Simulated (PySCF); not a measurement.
# Me2Se: NMR shifts at several levels of theory

How much do the NMR shifts of Me2Se (`C[Se]C`) depend on the level of theory, and what does each level cost?

Programs: PySCF 2.14.0, with density-fitted response routines of our own. Each step states its level of theory. These are calculated values for one molecule in the gas phase, unless marked as measured. Atoms count from 0, in the outputs and in this text.

## 1. The molecule as given

9 atoms, charge 0, multiplicity 1; geometry from: GFN2-xTB.

Bonds of the start (Å): C0–Se1 1.95, Se1–C2 1.95, C0–H3 1.09, C0–H4 1.09, C0–H5 1.09, C2–H6 1.09, C2–H7 1.09, C2–H8 1.09.

## 2. Nuclear shieldings: PBE0/6-31G

The job: settings as JSON, then the geometry in Å.

```
{"job": {"kind": "nmr", "xc": "PBE0", "basis": "6-31G", "pop": false}, "charge": 0, "multiplicity": 1}
C      1.373310     0.400594     0.346614
Se     0.087918     0.594959    -1.109922
C     -1.369880    -0.393777    -0.268068
H      1.571869    -0.655923     0.510757
H      2.286487     0.908174     0.049616
H      0.967047     0.857036     1.246283
H     -1.046185    -1.414353    -0.076726
H     -2.209880    -0.391070    -0.956725
H     -1.647125     0.100353     0.660232
```

Method: GIAO PBE0/6-31G NMR shielding, non-relativistic, gas phase.

Started as:

```console
$ OMP_NUM_THREADS=1 python probes_run.py task.json out
```

One launch serves the whole session: the jobs run in the order shown.

Output:

```text
coarse grid: 32528 points
cycle   1  E = -2480.5814975098  dE = -8.740e-01  |g| = 2.640e-01  |ddm| = 2.680e+00
cycle   2  E = -2480.5862399806  dE = -4.742e-03  |g| = 2.350e-01  |ddm| = 6.318e-01
cycle   3  E = -2480.5981474685  dE = -1.191e-02  |g| = 2.575e-02  |ddm| = 2.395e-01
cycle   4  E = -2480.5983252390  dE = -1.778e-04  |g| = 1.262e-02  |ddm| = 5.260e-02
cycle   5  E = -2480.5983601376  dE = -3.490e-05  |g| = 1.151e-03  |ddm| = 1.345e-02
cycle   6  E = -2480.5983604902  dE = -3.527e-07  |g| = 2.475e-04  |ddm| = 2.670e-03
final grid: 67728 points
cycle   7  E = -2480.5983481843  dE = -1.621e-08  |g| = 2.432e-04  |ddm| = 1.009e-03
cycle   8  E = -2480.5983481816  dE =  2.744e-09  |g| = 2.954e-04  |ddm| = 8.327e-04
cycle   9  E = -2480.5983482026  dE = -2.101e-08  |g| = 2.613e-05  |ddm| = 3.777e-04
cycle  10  E = -2480.5983482028  dE = -2.028e-10  |g| = 5.985e-06  |ddm| = 4.201e-05
converged SCF energy = -2480.5983482028

GIAO shielding tensors (ppm)
atom      isotropic    diamagn.    paramagn.     s11        s22        s33       span
  0 C      186.913     253.769     -66.856    170.225    186.669    203.844     33.619
  1 Se    1972.640    2989.662   -1017.022   1764.982   1801.495   2351.442    586.460
  2 C      186.910     253.791     -66.881    170.206    186.731    203.793     33.586
  3 H       31.239      31.017       0.222     25.542     28.914     39.262     13.719
  4 H       31.518      30.491       1.027     25.896     28.106     40.552     14.656
  5 H       31.240      31.003       0.237     25.542     28.915     39.263     13.721
  6 H       31.230      31.016       0.214     25.527     28.908     39.255     13.728
  7 H       31.516      30.497       1.019     25.895     28.107     40.546     14.651
  8 H       31.237      31.018       0.220     25.534     28.920     39.258     13.724
```

Wall time 2.6 s (1 thread, shared host).

The references, computed at this level on geometries of the same kind, shield at (ppm): 1H TMS 33.07, 13C TMS 201.7, 77Se Me2Se 1973. Their shielding less the atom's gives the shift. The references are single molecules in the gas phase. This molecule is itself the reference for 77Se, where its shift is zero by definition. Atoms listed in one row are averaged.

```csv
atoms,environment,σ (ppm),δ (ppm)
"C0, C2",methyl carbon bonded to Se,186.9,14.8
"H3, H4, H5, H6, H7, H8",hydrogen on a methyl carbon bonded to Se,31.33,1.74
Se1,selenium bonded to 2 C,1973,0
```

## 3. Shielding tensors: PBE0/6-31G*

The job, as its differences from that of step 2:

```diff
@@ -1,2 +1,2 @@
-{"job": {"kind": "nmr", "xc": "PBE0", "basis": "6-31G", "pop": false}, "charge": 0, "multiplicity": 1}
+{"job": {"kind": "nmr", "xc": "PBE0", "basis": "6-31G*", "pop": false}, "charge": 0, "multiplicity": 1}
 C      1.373310     0.400594     0.346614
```

Method: GIAO PBE0/6-31G* NMR shielding, non-relativistic, gas phase.

Output:

```text
coarse grid: 32528 points
cycle   1  E = -2480.6671278241  dE = -8.788e-01  |g| = 2.551e-01  |ddm| = 2.638e+00
cycle   2  E = -2480.6714262670  dE = -4.298e-03  |g| = 2.249e-01  |ddm| = 5.388e-01
cycle   3  E = -2480.6840297632  dE = -1.260e-02  |g| = 4.182e-02  |ddm| = 2.196e-01
cycle   4  E = -2480.6845462765  dE = -5.165e-04  |g| = 8.786e-03  |ddm| = 6.278e-02
cycle   5  E = -2480.6845669279  dE = -2.065e-05  |g| = 3.626e-03  |ddm| = 1.659e-02
cycle   6  E = -2480.6845685398  dE = -1.612e-06  |g| = 2.740e-04  |ddm| = 3.293e-03
final grid: 67728 points
cycle   7  E = -2480.6845566177  dE = -2.083e-08  |g| = 1.827e-04  |ddm| = 6.557e-04
cycle   8  E = -2480.6845566194  dE = -1.703e-09  |g| = 1.436e-04  |ddm| = 2.182e-04
cycle   9  E = -2480.6845566219  dE = -2.489e-09  |g| = 1.781e-05  |ddm| = 1.011e-04
cycle  10  E = -2480.6845566220  dE = -7.003e-11  |g| = 4.671e-06  |ddm| = 1.842e-05
converged SCF energy = -2480.6845566220

GIAO shielding tensors (ppm)
atom      isotropic    diamagn.    paramagn.     s11        s22        s33       span
  0 C      180.243     249.945     -69.703    164.425    179.212    197.090     32.665
  1 Se    1911.617    2995.400   -1083.782   1692.786   1718.975   2323.090    630.304
  2 C      180.242     249.972     -69.730    164.413    179.279    197.033     32.620
  3 H       30.436      30.145       0.291     24.634     28.300     38.375     13.741
  4 H       30.777      29.298       1.479     25.384     27.492     39.455     14.071
  5 H       30.436      30.123       0.313     24.633     28.297     38.376     13.743
  6 H       30.426      30.145       0.281     24.617     28.292     38.369     13.751
  7 H       30.774      29.308       1.466     25.381     27.491     39.449     14.068
  8 H       30.433      30.137       0.295     24.626     28.301     38.371     13.745
```

Wall time 2.9 s (1 thread, shared host).

In short: δ C0 16.1, Se1 0, H3 1.87 ppm (means over like atoms).

## 4. NMR shieldings: PBE0/def2-SVP

The job, as its differences from that of step 3:

```diff
@@ -1,2 +1,2 @@
-{"job": {"kind": "nmr", "xc": "PBE0", "basis": "6-31G*", "pop": false}, "charge": 0, "multiplicity": 1}
+{"job": {"kind": "nmr", "xc": "PBE0", "basis": "def2-SVP", "pop": false}, "charge": 0, "multiplicity": 1}
 C      1.373310     0.400594     0.346614
```

Method: GIAO PBE0/def2-SVP NMR shielding, non-relativistic, gas phase.

Output:

```text
coarse grid: 32528 points
cycle   1  E = -2480.6194091269  dE = -9.037e-01  |g| = 2.222e-01  |ddm| = 2.873e+00
cycle   2  E = -2480.6230342106  dE = -3.625e-03  |g| = 1.973e-01  |ddm| = 5.057e-01
cycle   3  E = -2480.6325858697  dE = -9.552e-03  |g| = 3.871e-02  |ddm| = 1.938e-01
cycle   4  E = -2480.6330271388  dE = -4.413e-04  |g| = 9.532e-03  |ddm| = 6.127e-02
cycle   5  E = -2480.6330521355  dE = -2.500e-05  |g| = 3.024e-03  |ddm| = 1.685e-02
cycle   6  E = -2480.6330531695  dE = -1.034e-06  |g| = 3.216e-04  |ddm| = 2.358e-03
final grid: 67728 points
cycle   7  E = -2480.6330362582  dE = -2.108e-08  |g| = 2.634e-04  |ddm| = 8.898e-04
cycle   8  E = -2480.6330362582  dE =  7.003e-11  |g| = 2.467e-04  |ddm| = 4.403e-04
cycle   9  E = -2480.6330362711  dE = -1.295e-08  |g| = 4.120e-05  |ddm| = 2.318e-04
cycle  10  E = -2480.6330362715  dE = -3.911e-10  |g| = 4.169e-06  |ddm| = 3.741e-05
converged SCF energy = -2480.6330362715

GIAO shielding tensors (ppm)
atom      isotropic    diamagn.    paramagn.     s11        s22        s33       span
  0 C      180.655     246.278     -65.623    163.949    179.988    198.027     34.078
  1 Se    1839.987    2996.352   -1156.365   1591.432   1633.951   2294.577    703.145
  2 C      180.654     246.296     -65.642    163.940    180.058    197.964     34.024
  3 H       29.959      30.383      -0.424     24.178     27.549     38.150     13.973
  4 H       30.384      29.166       1.218     24.909     26.931     39.312     14.403
  5 H       29.959      30.351      -0.393     24.178     27.547     38.152     13.974
  6 H       29.948      30.385      -0.436     24.160     27.541     38.144     13.984
  7 H       30.381      29.183       1.198     24.907     26.931     39.306     14.399
  8 H       29.956      30.369      -0.414     24.170     27.551     38.146     13.976
```

Run time: 3.4 s. Hardware: 1 thread, shared host.

In short: δ C0 15.5, Se1 0, H3 1.71 ppm (means over like atoms).

## 5. NMR shieldings: PBE0/def2-TZVP

The job, as its differences from that of step 4:

```diff
@@ -1,2 +1,2 @@
-{"job": {"kind": "nmr", "xc": "PBE0", "basis": "def2-SVP", "pop": false}, "charge": 0, "multiplicity": 1}
+{"job": {"kind": "nmr", "xc": "PBE0", "basis": "def2-TZVP", "pop": false}, "charge": 0, "multiplicity": 1}
 C      1.373310     0.400594     0.346614
```

Method: GIAO PBE0/def2-TZVP NMR shielding, non-relativistic, gas phase.

Output:

```text
coarse grid: 32528 points
cycle   1  E = -2480.9959968323  dE = -8.819e-01  |g| = 3.581e-01  |ddm| = 2.148e+00
cycle   2  E = -2480.9973078884  dE = -1.311e-03  |g| = 3.249e-01  |ddm| = 4.365e-01
cycle   3  E = -2481.0156261451  dE = -1.832e-02  |g| = 6.124e-02  |ddm| = 2.076e-01
cycle   4  E = -2481.0166801585  dE = -1.054e-03  |g| = 9.593e-03  |ddm| = 6.045e-02
cycle   5  E = -2481.0167091143  dE = -2.896e-05  |g| = 2.460e-03  |ddm| = 1.052e-02
cycle   6  E = -2481.0167104739  dE = -1.360e-06  |g| = 5.982e-04  |ddm| = 2.422e-03
final grid: 67728 points
cycle   7  E = -2481.0167170744  dE = -3.259e-08  |g| = 6.262e-04  |ddm| = 1.658e-03
cycle   8  E = -2481.0167170683  dE =  6.157e-09  |g| = 6.463e-04  |ddm| = 8.298e-04
cycle   9  E = -2481.0167171330  dE = -6.478e-08  |g| = 3.971e-05  |ddm| = 4.116e-04
cycle  10  E = -2481.0167171334  dE = -3.847e-10  |g| = 4.866e-06  |ddm| = 3.011e-05
converged SCF energy = -2481.0167171334

GIAO shielding tensors (ppm)
atom      isotropic    diamagn.    paramagn.     s11        s22        s33       span
  0 C      172.189     246.579     -74.390    154.347    171.759    190.460     36.113
  1 Se    1819.053    2998.695   -1179.642   1578.724   1614.136   2264.300    685.576
  2 C      172.185     246.607     -74.422    154.337    171.829    190.390     36.053
  3 H       29.927      30.120      -0.193     24.241     27.668     37.871     13.630
  4 H       30.275      29.187       1.087     25.013     26.969     38.842     13.829
  5 H       29.926      30.097      -0.171     24.241     27.664     37.872     13.630
  6 H       29.915      30.124      -0.208     24.223     27.659     37.864     13.640
  7 H       30.272      29.202       1.070     25.011     26.968     38.836     13.825
  8 H       29.923      30.113      -0.191     24.234     27.668     37.866     13.632
```

Run time: 7 s. Hardware: 1 thread, shared host.

This run: δ C0 17.0, Se1 0, H3 1.91 ppm (means over like atoms).

## 6. Nuclear shieldings: PBE0/cc-pVDZ

The job, as its differences from that of step 5:

```diff
@@ -1,2 +1,2 @@
-{"job": {"kind": "nmr", "xc": "PBE0", "basis": "def2-TZVP", "pop": false}, "charge": 0, "multiplicity": 1}
+{"job": {"kind": "nmr", "xc": "PBE0", "basis": "cc-pVDZ", "pop": false}, "charge": 0, "multiplicity": 1}
 C      1.373310     0.400594     0.346614
```

Level: GIAO PBE0/cc-pVDZ NMR shielding, non-relativistic, gas phase.

Output:

```text
coarse grid: 32528 points
cycle   1  E = -2480.9425094314  dE = -8.402e-01  |g| = 2.174e-01  |ddm| = 4.997e+00
cycle   2  E = -2480.9459403862  dE = -3.431e-03  |g| = 2.049e-01  |ddm| = 9.747e-01
cycle   3  E = -2480.9567894066  dE = -1.085e-02  |g| = 3.267e-02  |ddm| = 4.053e-01
cycle   4  E = -2480.9571012418  dE = -3.118e-04  |g| = 1.054e-02  |ddm| = 8.662e-02
cycle   5  E = -2480.9571331642  dE = -3.192e-05  |g| = 1.486e-03  |ddm| = 2.661e-02
cycle   6  E = -2480.9571337161  dE = -5.520e-07  |g| = 3.414e-04  |ddm| = 3.531e-03
final grid: 67728 points
cycle   7  E = -2480.9571373344  dE = -2.592e-08  |g| = 2.953e-04  |ddm| = 1.814e-03
cycle   8  E = -2480.9571373398  dE = -5.420e-09  |g| = 2.659e-04  |ddm| = 1.313e-03
cycle   9  E = -2480.9571373587  dE = -1.890e-08  |g| = 3.319e-05  |ddm| = 6.538e-04
cycle  10  E = -2480.9571373591  dE = -3.315e-10  |g| = 3.809e-06  |ddm| = 5.475e-05
converged SCF energy = -2480.9571373591

GIAO shielding tensors (ppm)
atom      isotropic    diamagn.    paramagn.     s11        s22        s33       span
  0 C      182.679     246.421     -63.742    165.256    181.864    200.917     35.661
  1 Se    1880.742    2994.887   -1114.145   1649.413   1686.211   2306.602    657.189
  2 C      182.678     246.442     -63.764    165.247    181.933    200.853     35.605
  3 H       29.884      30.419      -0.535     24.206     27.491     37.956     13.750
  4 H       30.244      29.254       0.990     24.876     26.778     39.077     14.200
  5 H       29.884      30.389      -0.505     24.206     27.488     37.958     13.752
  6 H       29.873      30.420      -0.547     24.188     27.483     37.949     13.761
  7 H       30.241      29.270       0.971     24.874     26.778     39.071     14.196
  8 H       29.881      30.406      -0.525     24.198     27.493     37.952     13.753
```

Wall time 3.4 s (1 thread, shared host).

Key values: δ C0 16.4, Se1 0, H3 1.75 ppm (means over like atoms).

## 7. Shielding tensors: PBE0/cc-pVTZ

The job, as its differences from that of step 6:

```diff
@@ -1,2 +1,2 @@
-{"job": {"kind": "nmr", "xc": "PBE0", "basis": "cc-pVDZ", "pop": false}, "charge": 0, "multiplicity": 1}
+{"job": {"kind": "nmr", "xc": "PBE0", "basis": "cc-pVTZ", "pop": false}, "charge": 0, "multiplicity": 1}
 C      1.373310     0.400594     0.346614
```

Method: GIAO PBE0/cc-pVTZ NMR shielding, non-relativistic, gas phase.

Output:

```text
coarse grid: 32528 points
cycle   1  E = -2481.0413858145  dE = -8.729e-01  |g| = 3.023e-01  |ddm| = 5.598e+00
cycle   2  E = -2481.0428115379  dE = -1.426e-03  |g| = 2.801e-01  |ddm| = 9.700e-01
cycle   3  E = -2481.0597419979  dE = -1.693e-02  |g| = 5.534e-02  |ddm| = 4.849e-01
cycle   4  E = -2481.0606004876  dE = -8.585e-04  |g| = 1.010e-02  |ddm| = 9.938e-02
cycle   5  E = -2481.0606317366  dE = -3.125e-05  |g| = 3.357e-03  |ddm| = 1.953e-02
cycle   6  E = -2481.0606337915  dE = -2.055e-06  |g| = 5.009e-04  |ddm| = 4.758e-03
final grid: 67728 points
cycle   7  E = -2481.0606063618  dE = -4.727e-08  |g| = 4.917e-04  |ddm| = 3.216e-03
cycle   8  E = -2481.0606063579  dE =  3.887e-09  |g| = 4.970e-04  |ddm| = 1.214e-03
cycle   9  E = -2481.0606064099  dE = -5.204e-08  |g| = 5.196e-05  |ddm| = 6.558e-04
cycle  10  E = -2481.0606064105  dE = -5.925e-10  |g| = 5.328e-06  |ddm| = 7.448e-05
converged SCF energy = -2481.0606064105

GIAO shielding tensors (ppm)
atom      isotropic    diamagn.    paramagn.     s11        s22        s33       span
  0 C      173.074     243.446     -70.372    155.829    172.590    190.801     34.972
  1 Se    1831.672    2996.124   -1164.452   1594.312   1629.273   2271.432    677.120
  2 C      173.071     243.499     -70.428    155.819    172.661    190.734     34.915
  3 H       29.715      30.011      -0.295     23.940     27.451     37.755     13.815
  4 H       30.068      29.161       0.906     24.727     26.707     38.768     14.041
  5 H       29.714      29.985      -0.271     23.940     27.448     37.755     13.816
  6 H       29.704      30.013      -0.309     23.922     27.443     37.747     13.826
  7 H       30.065      29.173       0.892     24.725     26.707     38.762     14.037
  8 H       29.711      30.002      -0.291     23.932     27.452     37.750     13.817
```

It took 9.8 s on 1 thread, shared host.

Key values: δ C0 16.8, Se1 0, H3 1.92 ppm (means over like atoms).

## 8. NMR shieldings: PBE0/aug-cc-pVDZ

The job, as its differences from that of step 7:

```diff
@@ -1,2 +1,2 @@
-{"job": {"kind": "nmr", "xc": "PBE0", "basis": "cc-pVTZ", "pop": false}, "charge": 0, "multiplicity": 1}
+{"job": {"kind": "nmr", "xc": "PBE0", "basis": "aug-cc-pVDZ", "pop": false}, "charge": 0, "multiplicity": 1}
 C      1.373310     0.400594     0.346614
```

Method: GIAO PBE0/aug-cc-pVDZ NMR shielding, non-relativistic, gas phase.

Output:

```text
coarse grid: 32528 points
cycle   1  E = -2480.9493988925  dE = -8.461e-01  |g| = 2.276e-01  |ddm| = 5.668e+00
cycle   2  E = -2480.9515227762  dE = -2.124e-03  |g| = 2.247e-01  |ddm| = 9.617e-01
cycle   3  E = -2480.9647423885  dE = -1.322e-02  |g| = 3.308e-02  |ddm| = 4.283e-01
cycle   4  E = -2480.9650667310  dE = -3.243e-04  |g| = 1.157e-02  |ddm| = 8.583e-02
cycle   5  E = -2480.9651071088  dE = -4.038e-05  |g| = 1.765e-03  |ddm| = 2.858e-02
cycle   6  E = -2480.9651078527  dE = -7.439e-07  |g| = 4.479e-04  |ddm| = 4.479e-03
final grid: 67728 points
cycle   7  E = -2480.9651083379  dE = -6.658e-08  |g| = 4.099e-04  |ddm| = 5.714e-03
cycle   8  E = -2480.9651083460  dE = -8.060e-09  |g| = 3.828e-04  |ddm| = 1.787e-03
cycle   9  E = -2480.9651083862  dE = -4.028e-08  |g| = 3.678e-05  |ddm| = 8.896e-04
cycle  10  E = -2480.9651083866  dE = -4.047e-10  |g| = 6.703e-06  |ddm| = 6.737e-05
converged SCF energy = -2480.9651083866

GIAO shielding tensors (ppm)
atom      isotropic    diamagn.    paramagn.     s11        s22        s33       span
  0 C      179.401     208.761     -29.359    161.322    178.283    198.600     37.278
  1 Se    1868.396    2976.205   -1107.809   1635.469   1683.038   2286.681    651.212
  2 C      179.399     208.902     -29.503    161.311    178.346    198.540     37.229
  3 H       29.722      27.388       2.334     24.061     27.356     37.749     13.687
  4 H       30.096      31.569      -1.474     24.840     26.854     38.594     13.754
  5 H       29.721      27.446       2.275     24.062     27.353     37.749     13.687
  6 H       29.711      27.392       2.319     24.044     27.348     37.741     13.697
  7 H       30.093      31.545      -1.452     24.838     26.854     38.587     13.749
  8 H       29.718      27.462       2.257     24.055     27.357     37.743     13.689
```

Wall time 6.6 s (1 thread, shared host).

Key values: δ C0 18.0, Se1 0, H3 2.02 ppm (means over like atoms).

## 9. Shielding tensors: PBE0/pcSseg-0

The job, as its differences from that of step 8:

```diff
@@ -1,2 +1,2 @@
-{"job": {"kind": "nmr", "xc": "PBE0", "basis": "aug-cc-pVDZ", "pop": false}, "charge": 0, "multiplicity": 1}
+{"job": {"kind": "nmr", "xc": "PBE0", "basis": "pcSseg-0", "pop": false}, "charge": 0, "multiplicity": 1}
 C      1.373310     0.400594     0.346614
```

Level: GIAO PBE0/pcSseg-0 NMR shielding, non-relativistic, gas phase.

Output:

```text
coarse grid: 32528 points
cycle   1  E = -2478.0869039175  dE = -1.490e+00  |g| = 1.950e-01  |ddm| = 2.820e+00
cycle   2  E = -2478.0915778685  dE = -4.674e-03  |g| = 1.070e-01  |ddm| = 5.080e-01
cycle   3  E = -2478.0941751137  dE = -2.597e-03  |g| = 3.847e-02  |ddm| = 1.529e-01
cycle   4  E = -2478.0945217137  dE = -3.466e-04  |g| = 1.027e-02  |ddm| = 5.030e-02
cycle   5  E = -2478.0945536001  dE = -3.189e-05  |g| = 8.621e-04  |ddm| = 1.985e-02
cycle   6  E = -2478.0945537665  dE = -1.664e-07  |g| = 6.729e-05  |ddm| = 1.338e-03
final grid: 67728 points
cycle   7  E = -2478.0945613421  dE = -1.141e-08  |g| = 5.832e-05  |ddm| = 5.022e-04
cycle   8  E = -2478.0945613417  dE =  3.479e-10  |g| = 7.153e-05  |ddm| = 1.707e-04
cycle   9  E = -2478.0945613432  dE = -1.428e-09  |g| = 4.044e-06  |ddm| = 8.379e-05
cycle  10  E = -2478.0945613432  dE = -2.274e-12  |g| = 3.535e-07  |ddm| = 6.508e-06
converged SCF energy = -2478.0945613432

GIAO shielding tensors (ppm)
atom      isotropic    diamagn.    paramagn.     s11        s22        s33       span
  0 C      180.194     255.225     -75.031    161.759    180.970    197.852     36.093
  1 Se    1839.903    2987.424   -1147.521   1613.719   1634.695   2271.296    657.577
  2 C      180.196     255.244     -75.048    161.748    181.041    197.798     36.050
  3 H       31.709      30.625       1.085     26.063     29.243     39.820     13.757
  4 H       32.122      30.879       1.243     26.404     28.638     41.326     14.922
  5 H       31.710      30.630       1.080     26.064     29.246     39.821     13.758
  6 H       31.700      30.626       1.074     26.047     29.238     39.814     13.767
  7 H       32.120      30.881       1.239     26.403     28.638     41.320     14.918
  8 H       31.707      30.647       1.060     26.053     29.251     39.818     13.766
```

It took 2 s on 1 thread, shared host.

In short: δ C0 15.6, Se1 0, H3 1.45 ppm (means over like atoms).

## 10. Nuclear shieldings: PBE0/pcSseg-2

The job, as its differences from that of step 9:

```diff
@@ -1,2 +1,2 @@
-{"job": {"kind": "nmr", "xc": "PBE0", "basis": "pcSseg-0", "pop": false}, "charge": 0, "multiplicity": 1}
+{"job": {"kind": "nmr", "xc": "PBE0", "basis": "pcSseg-2", "pop": false}, "charge": 0, "multiplicity": 1}
 C      1.373310     0.400594     0.346614
```

With the program's defaults for keys left out, this is: GIAO PBE0/pcSseg-2 NMR shielding, non-relativistic, gas phase.

Output:

```text
coarse grid: 32528 points
cycle   1  E = -2481.0290818690  dE = -1.052e+00  |g| = 9.100e-01  |ddm| = 2.008e+00
cycle   2  E = -2481.0282919595  dE =  7.899e-04  |g| = 6.871e-01  |ddm| = 4.093e-01
cycle   3  E = -2481.0586376178  dE = -3.035e-02  |g| = 1.501e-01  |ddm| = 2.495e-01
cycle   4  E = -2481.0618540384  dE = -3.216e-03  |g| = 3.847e-02  |ddm| = 1.144e-01
cycle   5  E = -2481.0622921711  dE = -4.381e-04  |g| = 3.075e-03  |ddm| = 3.194e-02
cycle   6  E = -2481.0622936344  dE = -1.463e-06  |g| = 9.996e-04  |ddm| = 2.721e-03
final grid: 67728 points
cycle   7  E = -2481.0622820192  dE = -6.432e-08  |g| = 1.164e-03  |ddm| = 2.518e-03
cycle   8  E = -2481.0622820095  dE =  9.706e-09  |g| = 1.391e-03  |ddm| = 1.605e-03
cycle   9  E = -2481.0622822307  dE = -2.212e-07  |g| = 7.438e-05  |ddm| = 7.161e-04
cycle  10  E = -2481.0622822323  dE = -1.615e-09  |g| = 2.374e-06  |ddm| = 7.862e-05
cycle  11  E = -2481.0622822323  dE =  4.093e-12  |g| = 2.217e-06  |ddm| = 3.579e-06
converged SCF energy = -2481.0622822323

GIAO shielding tensors (ppm)
atom      isotropic    diamagn.    paramagn.     s11        s22        s33       span
  0 C      169.344     241.232     -71.888    151.403    169.172    187.458     36.055
  1 Se    1756.124    3000.700   -1244.577   1515.297   1540.484   2212.590    697.293
  2 C      169.342     241.279     -71.937    151.392    169.247    187.387     35.995
  3 H       29.588      30.129      -0.541     23.730     27.357     37.677     13.947
  4 H       29.956      28.779       1.178     24.566     26.656     38.647     14.080
  5 H       29.587      30.090      -0.503     23.730     27.354     37.677     13.947
  6 H       29.576      30.131      -0.554     23.711     27.349     37.669     13.958
  7 H       29.954      28.800       1.154     24.564     26.655     38.641     14.077
  8 H       29.584      30.112      -0.528     23.722     27.357     37.671     13.949
```

It took 14 s on 1 thread, shared host.

In short: σ C0 169.3, Se1 1756, H3 29.71 ppm (means over like atoms).

(Part 1 of 2 ends here.)
